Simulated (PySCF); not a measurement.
# trimethylsilanol (C₃H₁₀OSi): NMR shifts at several levels of theory

How much do the NMR shifts of trimethylsilanol (C₃H₁₀OSi) (`C[Si](C)(C)O`) depend on the level of theory, and what does each level cost?

Computed with PySCF 2.14.0, with density-fitted response routines of our own, on a single molecule in the gas phase. Atoms are numbered from 0 throughout.

### Step 1. The starting structure

15 atoms, charge 0, multiplicity 1; geometry from: PBE0-D3(BJ)/def2-SVP.

Bonds of the start (Å): C0–Si1 1.88, Si1–C2 1.87, Si1–C3 1.88, Si1–O4 1.68, C0–H5 1.10, C0–H6 1.10, C0–H7 1.10, C2–H8 1.10, C2–H9 1.10, C2–H10 1.10, C3–H11 1.10, C3–H12 1.10, C3–H13 1.10, O4–H14 0.96.

### Step 2. Shielding tensors: PBE0/6-31G*

The job: settings as JSON, then the geometry in Å.

```
{"job": {"kind": "nmr", "xc": "PBE0", "basis": "6-31G*", "pop": true}, "charge": 0, "multiplicity": 1}
C     -0.875229     0.734302    -1.361384
Si    -0.165656     0.071178     0.246425
C     -0.357753    -1.783662     0.343215
C      1.642293     0.564532     0.378119
O     -1.032439     0.667230     1.556339
H     -0.345516     0.308491    -2.229385
H     -0.784040     1.830771    -1.426931
H     -1.941876     0.478301    -1.458845
H      0.039332    -2.170715     1.294242
H      0.184158    -2.278111    -0.478638
H     -1.418638    -2.069725     0.274315
H      2.224794     0.148596    -0.460150
H      1.768139     1.659672     0.353620
H      2.085795     0.195529     1.315947
H     -1.048522     1.622667     1.655624
```

Method: GIAO PBE0/6-31G* NMR shielding, non-relativistic, gas phase.

Run with:

```
> OMP_NUM_THREADS=1 python probes_run.py task.json out
```

The driver reads the jobs from task.json and runs them one after another.

The program printed:

```text
coarse grid: 12168 points
cycle   1  E = -484.6635678440  dE =  1.897e-01  |g| = 8.104e-01  |ddm| = 3.129e+00
cycle   2  E = -484.5592701762  dE =  1.043e-01  |g| = 1.091e+00  |ddm| = 1.629e+00
cycle   3  E = -484.8010179104  dE = -2.417e-01  |g| = 1.358e-01  |ddm| = 1.050e+00
cycle   4  E = -484.8050385216  dE = -4.021e-03  |g| = 2.293e-02  |ddm| = 1.265e-01
cycle   5  E = -484.8051725703  dE = -1.340e-04  |g| = 2.160e-03  |ddm| = 2.132e-02
cycle   6  E = -484.8051735792  dE = -1.009e-06  |g| = 2.837e-04  |ddm| = 2.015e-03
final grid: 110480 points
cycle   7  E = -484.7511602776  dE = -1.508e-05  |g| = 8.177e-03  |ddm| = 1.568e-02
cycle   8  E = -484.7511525382  dE =  7.739e-06  |g| = 1.019e-02  |ddm| = 1.512e-02
cycle   9  E = -484.7511771222  dE = -2.458e-05  |g| = 1.182e-03  |ddm| = 8.438e-03
cycle  10  E = -484.7511773959  dE = -2.737e-07  |g| = 5.305e-05  |ddm| = 9.141e-04
cycle  11  E = -484.7511773965  dE = -6.136e-10  |g| = 2.679e-05  |ddm| = 9.903e-05
converged SCF energy = -484.7511773965

GIAO shielding tensors (ppm)
atom      isotropic    diamagn.    paramagn.     s11        s22        s33       span
  0 C      191.834     253.109     -61.276    184.770    191.380    199.350     14.579
  1 Si     397.305     880.570    -483.265    377.731    388.781    425.403     47.671
  2 C      194.170     252.438     -58.267    187.532    194.833    200.145     12.613
  3 C      191.781     253.125     -61.344    184.742    191.346    199.256     14.514
  4 O      295.396     390.436     -95.040    282.650    288.557    314.980     32.330
  5 H       32.115      30.999       1.116     28.235     29.914     38.196      9.960
  6 H       32.056      30.718       1.337     28.112     29.904     38.151     10.039
  7 H       31.842      30.386       1.456     27.749     29.479     38.298     10.549
  8 H       31.712      30.086       1.626     27.506     29.358     38.272     10.766
  9 H       32.227      30.721       1.506     28.296     29.946     38.438     10.142
 10 H       31.716      30.092       1.624     27.495     29.384     38.269     10.774
 11 H       32.118      31.006       1.112     28.239     29.924     38.192      9.952
 12 H       32.050      30.703       1.347     28.118     29.889     38.143     10.025
 13 H       31.835      30.391       1.445     27.731     29.492     38.283     10.552
 14 H       31.562      29.274       2.288     23.936     27.085     43.665     19.729
```

It took 5.4 s on 1 thread of Intel Xeon 6975P-C, shared host; peak memory 0.58 GiB.

Shifts follow as δ = σ(reference) − σ, with reference shieldings (ppm) from runs at the same level and on the same kind of geometry: ¹H TMS 31.96, ¹³C TMS 194.1, ²⁹Si TMS 418.1, ¹⁷O H2O 324.2. The references are single molecules in the gas phase, so shifts against H2O, NH3, PH3, H3PO4 or CFCl3 are not on the usual liquid scales and can be off by tens of ppm. Atoms listed in one row are averaged.

| atoms | environment | σ (ppm) | δ (ppm) |
| --- | --- | --- | --- |
| C0, C2, C3 | methyl carbon bonded to Si | 192.6 | 1.5 |
| H14 | hydrogen on an oxygen bonded to Si | 31.56 | 0.40 |
| H5, H6, H7, H8, H9 and 4 more | hydrogen on a methyl carbon bonded to Si | 31.96 | 0.00 |
| Si1 | silicon bonded to 3 C, O | 397.3 | 20.8 |
| O4 | oxygen bonded to Si, H | 295.4 | 28.8 |

The run also stored atomic charges by several schemes (e):

| atoms | Mulliken | IAO | Hirshfeld | ESP fit |
| --- | --- | --- | --- | --- |
| C0, C2, C3 | -0.77 | -0.74 | -0.20 | -0.77 |
| Si1 | 0.91 | 1.28 | 0.40 | 1.06 |
| O4 | -0.74 | -0.78 | -0.32 | -0.77 |

Mayer bond orders: C0–Si1 0.94, Si1–C2 0.96, Si1–C3 0.94, Si1–O4 1.06.

### Step 3. Shielding tensors: PBE0/6-311+G(2d,p)

Settings changed since step 2:

```diff
@@ -1,2 +1,2 @@
-{"job": {"kind": "nmr", "xc": "PBE0", "basis": "6-31G*", "pop": true}, "charge": 0, "multiplicity": 1}
+{"job": {"kind": "nmr", "xc": "PBE0", "basis": "6-311+G(2d,p)", "pop": true}, "charge": 0, "multiplicity": 1}
 C     -0.875229     0.734302    -1.361384
```

With the program's defaults for keys left out, this is: GIAO PBE0/6-311+G(2d,p) NMR shielding, non-relativistic, gas phase.

The program printed:

```text
coarse grid: 12168 points
cycle   1  E = -484.7120909276  dE =  1.744e-01  |g| = 8.478e-01  |ddm| = 2.849e+00
cycle   2  E = -484.5572468514  dE =  1.548e-01  |g| = 1.237e+00  |ddm| = 1.508e+00
cycle   3  E = -484.8519267069  dE = -2.947e-01  |g| = 1.605e-01  |ddm| = 1.057e+00
cycle   4  E = -484.8570532027  dE = -5.126e-03  |g| = 3.410e-02  |ddm| = 1.184e-01
cycle   5  E = -484.8573252764  dE = -2.721e-04  |g| = 4.631e-03  |ddm| = 2.599e-02
cycle   6  E = -484.8573290662  dE = -3.790e-06  |g| = 1.206e-03  |ddm| = 5.055e-03
final grid: 110480 points
cycle   7  E = -484.8575979084  dE = -4.774e-05  |g| = 9.217e-03  |ddm| = 3.975e-02
cycle   8  E = -484.8575839985  dE =  1.391e-05  |g| = 1.236e-02  |ddm| = 1.379e-02
cycle   9  E = -484.8576163539  dE = -3.236e-05  |g| = 1.502e-03  |ddm| = 7.950e-03
cycle  10  E = -484.8576167632  dE = -4.093e-07  |g| = 1.331e-04  |ddm| = 9.208e-04
cycle  11  E = -484.8576167675  dE = -4.319e-09  |g| = 2.905e-05  |ddm| = 1.794e-04
cycle  12  E = -484.8576167677  dE = -2.259e-10  |g| = 7.281e-06  |ddm| = 4.088e-05
converged SCF energy = -484.8576167677

GIAO shielding tensors (ppm)
atom      isotropic    diamagn.    paramagn.     s11        s22        s33       span
  0 C      184.366     249.027     -64.661    176.712    183.683    192.702     15.990
  1 Si     322.566     879.397    -556.831    304.217    312.857    350.626     46.409
  2 C      187.029     249.008     -61.979    179.831    187.507    193.748     13.917
  3 C      184.298     249.043     -64.745    176.665    183.635    192.595     15.930
  4 O      283.576     384.365    -100.789    274.310    277.760    298.657     24.346
  5 H       31.554      30.838       0.716     28.034     29.168     37.461      9.428
  6 H       31.471      30.952       0.519     27.919     29.229     37.264      9.344
  7 H       31.294      30.536       0.758     27.603     28.990     37.288      9.685
  8 H       31.254      30.438       0.816     27.475     28.842     37.445      9.970
  9 H       31.721      30.783       0.938     28.159     29.300     37.705      9.546
 10 H       31.256      30.434       0.822     27.464     28.866     37.439      9.975
 11 H       31.557      30.850       0.707     28.041     29.173     37.457      9.416
 12 H       31.465      30.944       0.521     27.925     29.214     37.257      9.332
 13 H       31.289      30.534       0.755     27.584     29.008     37.275      9.690
 14 H       31.507      31.183       0.324     24.161     26.905     43.455     19.294
```

Run time: 14 s. Hardware: 1 thread of Intel Xeon 6975P-C, shared host; peak memory 0.96 GiB.

This run: δ C0 1.2, Si1 21.9, O4 43.0, H5 0.08, H14 0.00 ppm (means over like atoms).

### Step 4. NMR shieldings: PBE0/def2-SVP

Settings changed since step 3:

```diff
@@ -1,2 +1,2 @@
-{"job": {"kind": "nmr", "xc": "PBE0", "basis": "6-311+G(2d,p)", "pop": true}, "charge": 0, "multiplicity": 1}
+{"job": {"kind": "nmr", "xc": "PBE0", "basis": "def2-SVP", "pop": true}, "charge": 0, "multiplicity": 1}
 C     -0.875229     0.734302    -1.361384
```

Level: GIAO PBE0/def2-SVP NMR shielding, non-relativistic, gas phase.

The program printed:

```text
coarse grid: 12168 points
cycle   1  E = -484.3438757263  dE =  1.545e-01  |g| = 7.909e-01  |ddm| = 3.582e+00
cycle   2  E = -484.2383784224  dE =  1.055e-01  |g| = 1.082e+00  |ddm| = 2.079e+00
cycle   3  E = -484.4739976293  dE = -2.356e-01  |g| = 1.257e-01  |ddm| = 1.407e+00
cycle   4  E = -484.4774573572  dE = -3.460e-03  |g| = 2.512e-02  |ddm| = 1.363e-01
cycle   5  E = -484.4776177006  dE = -1.603e-04  |g| = 2.423e-03  |ddm| = 2.548e-02
cycle   6  E = -484.4776188975  dE = -1.197e-06  |g| = 4.149e-04  |ddm| = 3.175e-03
final grid: 110480 points
cycle   7  E = -484.5453119815  dE = -1.786e-05  |g| = 8.298e-03  |ddm| = 2.102e-02
cycle   8  E = -484.5453014594  dE =  1.052e-05  |g| = 1.088e-02  |ddm| = 1.707e-02
cycle   9  E = -484.5453285663  dE = -2.711e-05  |g| = 1.155e-03  |ddm| = 1.023e-02
cycle  10  E = -484.5453288355  dE = -2.692e-07  |g| = 5.209e-05  |ddm| = 1.149e-03
cycle  11  E = -484.5453288361  dE = -6.105e-10  |g| = 2.310e-05  |ddm| = 9.896e-05
converged SCF energy = -484.5453288361

GIAO shielding tensors (ppm)
atom      isotropic    diamagn.    paramagn.     s11        s22        s33       span
  0 C      192.140     250.552     -58.412    185.283    191.715    199.421     14.138
  1 Si     393.460     882.734    -489.274    377.648    385.509    417.225     39.577
  2 C      194.189     249.317     -55.128    187.619    194.762    200.185     12.566
  3 C      192.089     250.575     -58.486    185.268    191.677    199.321     14.052
  4 O      301.797     383.966     -82.169    289.641    300.282    315.468     25.828
  5 H       31.472      31.414       0.058     27.783     28.958     37.675      9.891
  6 H       31.396      31.035       0.361     27.658     28.950     37.581      9.923
  7 H       31.204      30.600       0.604     27.290     28.610     37.712     10.423
  8 H       31.070      30.062       1.008     27.101     28.454     37.655     10.553
  9 H       31.603      30.960       0.642     27.869     29.051     37.888     10.019
 10 H       31.074      30.069       1.005     27.089     28.483     37.651     10.562
 11 H       31.475      31.423       0.052     27.790     28.966     37.670      9.880
 12 H       31.390      31.015       0.375     27.664     28.933     37.574      9.910
 13 H       31.198      30.607       0.591     27.271     28.628     37.696     10.425
 14 H       31.118      31.572      -0.453     23.323     26.324     43.708     20.385
```

It took 6.7 s on 1 thread of Intel Xeon 6975P-C, shared host; peak memory 0.69 GiB.

Key values: δ C0 0.9, Si1 13.7, O4 41.2, H14 0.22, H5 0.02 ppm (means over like atoms).

### Step 5. Nuclear shieldings: PBE0/def2-TZVP

Settings changed since step 4:

```diff
@@ -1,2 +1,2 @@
-{"job": {"kind": "nmr", "xc": "PBE0", "basis": "def2-SVP", "pop": true}, "charge": 0, "multiplicity": 1}
+{"job": {"kind": "nmr", "xc": "PBE0", "basis": "def2-TZVP", "pop": true}, "charge": 0, "multiplicity": 1}
 C     -0.875229     0.734302    -1.361384
```

Level: GIAO PBE0/def2-TZVP NMR shielding, non-relativistic, gas phase.

The program printed:

```text
coarse grid: 12168 points
cycle   1  E = -484.7404669384  dE =  1.697e-01  |g| = 8.505e-01  |ddm| = 2.613e+00
cycle   2  E = -484.5939861953  dE =  1.465e-01  |g| = 1.226e+00  |ddm| = 2.089e+00
cycle   3  E = -484.8813769891  dE = -2.874e-01  |g| = 1.535e-01  |ddm| = 1.613e+00
cycle   4  E = -484.8860755487  dE = -4.699e-03  |g| = 3.342e-02  |ddm| = 1.211e-01
cycle   5  E = -484.8863349801  dE = -2.594e-04  |g| = 3.991e-03  |ddm| = 2.472e-02
cycle   6  E = -484.8863378890  dE = -2.909e-06  |g| = 1.116e-03  |ddm| = 5.525e-03
final grid: 110480 points
cycle   7  E = -484.8762950910  dE = -4.889e-05  |g| = 8.839e-03  |ddm| = 3.790e-02
cycle   8  E = -484.8762836054  dE =  1.149e-05  |g| = 1.155e-02  |ddm| = 1.355e-02
cycle   9  E = -484.8763124678  dE = -2.886e-05  |g| = 1.416e-03  |ddm| = 7.916e-03
cycle  10  E = -484.8763128210  dE = -3.532e-07  |g| = 1.374e-04  |ddm| = 1.149e-03
cycle  11  E = -484.8763128252  dE = -4.182e-09  |g| = 2.982e-05  |ddm| = 1.634e-04
cycle  12  E = -484.8763128254  dE = -2.406e-10  |g| = 6.831e-06  |ddm| = 2.853e-05
converged SCF energy = -484.8763128254

GIAO shielding tensors (ppm)
atom      isotropic    diamagn.    paramagn.     s11        s22        s33       span
  0 C      184.809     249.443     -64.634    177.671    183.966    192.789     15.118
  1 Si     310.885     875.008    -564.123    292.970    300.847    338.838     45.868
  2 C      187.449     246.989     -59.539    180.553    187.949    193.846     13.294
  3 C      184.739     249.461     -64.722    177.618    183.919    192.681     15.063
  4 O      283.043     383.296    -100.253    272.788    277.694    298.648     25.861
  5 H       31.525      30.794       0.731     28.121     29.116     37.339      9.218
  6 H       31.452      30.818       0.634     27.988     29.217     37.151      9.163
  7 H       31.278      30.486       0.792     27.656     28.970     37.209      9.553
  8 H       31.233      29.676       1.556     27.533     28.820     37.345      9.812
  9 H       31.687      30.120       1.567     28.232     29.222     37.608      9.376
 10 H       31.236      29.680       1.556     27.522     28.846     37.339      9.818
 11 H       31.527      30.804       0.723     28.128     29.120     37.335      9.207
 12 H       31.447      30.807       0.640     27.994     29.204     37.143      9.149
 13 H       31.273      30.485       0.788     27.637     28.986     37.196      9.560
 14 H       31.374      30.569       0.805     24.114     26.709     43.298     19.184
```

It took 18 s on 1 thread of Intel Xeon 6975P-C, shared host; peak memory 0.93 GiB.

Key values: δ C0 1.0, Si1 20.7, O4 49.5, H14 0.11, H5 0.07 ppm (means over like atoms).

### Step 6. NMR shieldings: PBE0/cc-pVDZ

Settings changed since step 5:

```diff
@@ -1,2 +1,2 @@
-{"job": {"kind": "nmr", "xc": "PBE0", "basis": "def2-TZVP", "pop": true}, "charge": 0, "multiplicity": 1}
+{"job": {"kind": "nmr", "xc": "PBE0", "basis": "cc-pVDZ", "pop": true}, "charge": 0, "multiplicity": 1}
 C     -0.875229     0.734302    -1.361384
```

Level: GIAO PBE0/cc-pVDZ NMR shielding, non-relativistic, gas phase.

The program printed:

```text
coarse grid: 12168 points
cycle   1  E = -484.6337327097  dE =  2.305e-01  |g| = 8.040e-01  |ddm| = 6.649e+00
cycle   2  E = -484.5237805976  dE =  1.100e-01  |g| = 1.101e+00  |ddm| = 2.794e+00
cycle   3  E = -484.7675139090  dE = -2.437e-01  |g| = 1.322e-01  |ddm| = 1.606e+00
cycle   4  E = -484.7713507968  dE = -3.837e-03  |g| = 2.429e-02  |ddm| = 2.324e-01
cycle   5  E = -484.7715017949  dE = -1.510e-04  |g| = 2.477e-03  |ddm| = 4.521e-02
cycle   6  E = -484.7715030753  dE = -1.280e-06  |g| = 5.374e-04  |ddm| = 6.628e-03
final grid: 110480 points
cycle   7  E = -484.7790383282  dE = -1.462e-05  |g| = 8.374e-03  |ddm| = 4.705e-02
cycle   8  E = -484.7790293156  dE =  9.013e-06  |g| = 1.055e-02  |ddm| = 3.075e-02
cycle   9  E = -484.7790558767  dE = -2.656e-05  |g| = 1.217e-03  |ddm| = 1.692e-02
cycle  10  E = -484.7790561642  dE = -2.876e-07  |g| = 4.399e-05  |ddm| = 1.684e-03
cycle  11  E = -484.7790561647  dE = -4.688e-10  |g| = 2.235e-05  |ddm| = 1.408e-04
converged SCF energy = -484.7790561647

GIAO shielding tensors (ppm)
atom      isotropic    diamagn.    paramagn.     s11        s22        s33       span
  0 C      194.687     247.793     -53.106    187.782    194.330    201.947     14.165
  1 Si     402.745     886.125    -483.380    384.273    394.756    429.206     44.932
  2 C      197.003     246.225     -49.222    190.415    197.628    202.967     12.552
  3 C      194.638     247.810     -53.172    187.777    194.288    201.848     14.070
  4 O      306.528     382.405     -75.878    288.786    304.951    325.846     37.059
  5 H       31.445      31.129       0.316     27.849     28.972     37.513      9.664
  6 H       31.349      30.666       0.684     27.666     28.974     37.408      9.742
  7 H       31.171      30.224       0.948     27.331     28.645     37.539     10.209
  8 H       31.044      29.590       1.454     27.153     28.428     37.552     10.399
  9 H       31.557      30.468       1.089     27.892     29.048     37.731      9.839
 10 H       31.048      29.596       1.451     27.139     28.457     37.547     10.408
 11 H       31.448      31.135       0.313     27.853     28.981     37.509      9.655
 12 H       31.344      30.646       0.698     27.674     28.955     37.403      9.729
 13 H       31.166      30.228       0.938     27.310     28.663     37.524     10.214
 14 H       31.408      31.993      -0.584     23.681     26.583     43.961     20.280
```

Run time: 7.5 s. Hardware: 1 thread of Intel Xeon 6975P-C, shared host; peak memory 0.72 GiB.

Key values: δ C0 1.3, Si1 15.9, O4 36.8, H5 0.00, H14 -0.12 ppm (means over like atoms).

### Step 7. NMR shieldings: PBE0/cc-pVTZ

Settings changed since step 6:

```diff
@@ -1,2 +1,2 @@
-{"job": {"kind": "nmr", "xc": "PBE0", "basis": "cc-pVDZ", "pop": true}, "charge": 0, "multiplicity": 1}
+{"job": {"kind": "nmr", "xc": "PBE0", "basis": "cc-pVTZ", "pop": true}, "charge": 0, "multiplicity": 1}
 C     -0.875229     0.734302    -1.361384
```

With the program's defaults for keys left out, this is: GIAO PBE0/cc-pVTZ NMR shielding, non-relativistic, gas phase.

The program printed:

```text
coarse grid: 12168 points
cycle   1  E = -484.7336043037  dE =  1.735e-01  |g| = 8.513e-01  |ddm| = 7.244e+00
cycle   2  E = -484.5936421452  dE =  1.400e-01  |g| = 1.218e+00  |ddm| = 3.180e+00
cycle   3  E = -484.8749083936  dE = -2.813e-01  |g| = 1.494e-01  |ddm| = 2.066e+00
cycle   4  E = -484.8793830733  dE = -4.475e-03  |g| = 3.178e-02  |ddm| = 2.546e-01
cycle   5  E = -484.8796131042  dE = -2.300e-04  |g| = 3.681e-03  |ddm| = 5.231e-02
cycle   6  E = -484.8796155705  dE = -2.466e-06  |g| = 1.130e-03  |ddm| = 9.022e-03
final grid: 110480 points
cycle   7  E = -484.8726384188  dE = -6.860e-05  |g| = 9.307e-03  |ddm| = 1.036e-01
cycle   8  E = -484.8726258065  dE =  1.261e-05  |g| = 1.217e-02  |ddm| = 3.250e-02
cycle   9  E = -484.8726574723  dE = -3.167e-05  |g| = 1.465e-03  |ddm| = 1.797e-02
cycle  10  E = -484.8726578461  dE = -3.737e-07  |g| = 1.511e-04  |ddm| = 2.183e-03
cycle  11  E = -484.8726578511  dE = -5.062e-09  |g| = 3.087e-05  |ddm| = 3.175e-04
cycle  12  E = -484.8726578514  dE = -2.567e-10  |g| = 7.283e-06  |ddm| = 5.335e-05
converged SCF energy = -484.8726578514

GIAO shielding tensors (ppm)
atom      isotropic    diamagn.    paramagn.     s11        s22        s33       span
  0 C      185.341     246.147     -60.806    177.981    184.756    193.286     15.305
  1 Si     337.828     888.570    -550.742    319.925    327.798    365.762     45.836
  2 C      187.891     243.028     -55.137    180.944    188.458    194.270     13.326
  3 C      185.280     246.162     -60.882    177.947    184.713    193.179     15.231
  4 O      290.379     374.599     -84.221    282.736    283.751    304.649     21.912
  5 H       31.341      30.680       0.661     27.765     28.868     37.389      9.624
  6 H       31.254      30.692       0.562     27.645     28.965     37.151      9.506
  7 H       31.097      30.315       0.783     27.325     28.733     37.235      9.910
  8 H       31.047      29.316       1.730     27.202     28.576     37.363     10.161
  9 H       31.499      29.864       1.635     27.880     28.968     37.649      9.769
 10 H       31.049      29.319       1.730     27.189     28.602     37.356     10.167
 11 H       31.343      30.692       0.651     27.770     28.875     37.385      9.615
 12 H       31.250      30.675       0.574     27.653     28.951     37.144      9.491
 13 H       31.093      30.318       0.775     27.307     28.749     37.222      9.915
 14 H       31.002      31.628      -0.626     23.287     26.086     43.634     20.347
```

It took 26 s on 1 thread of Intel Xeon 6975P-C, shared host; peak memory 1.1 GiB.

In short: δ C0 1.1, Si1 22.2, O4 44.5, H14 0.29, H5 0.07 ppm (means over like atoms).

[end of part 1 of 2]
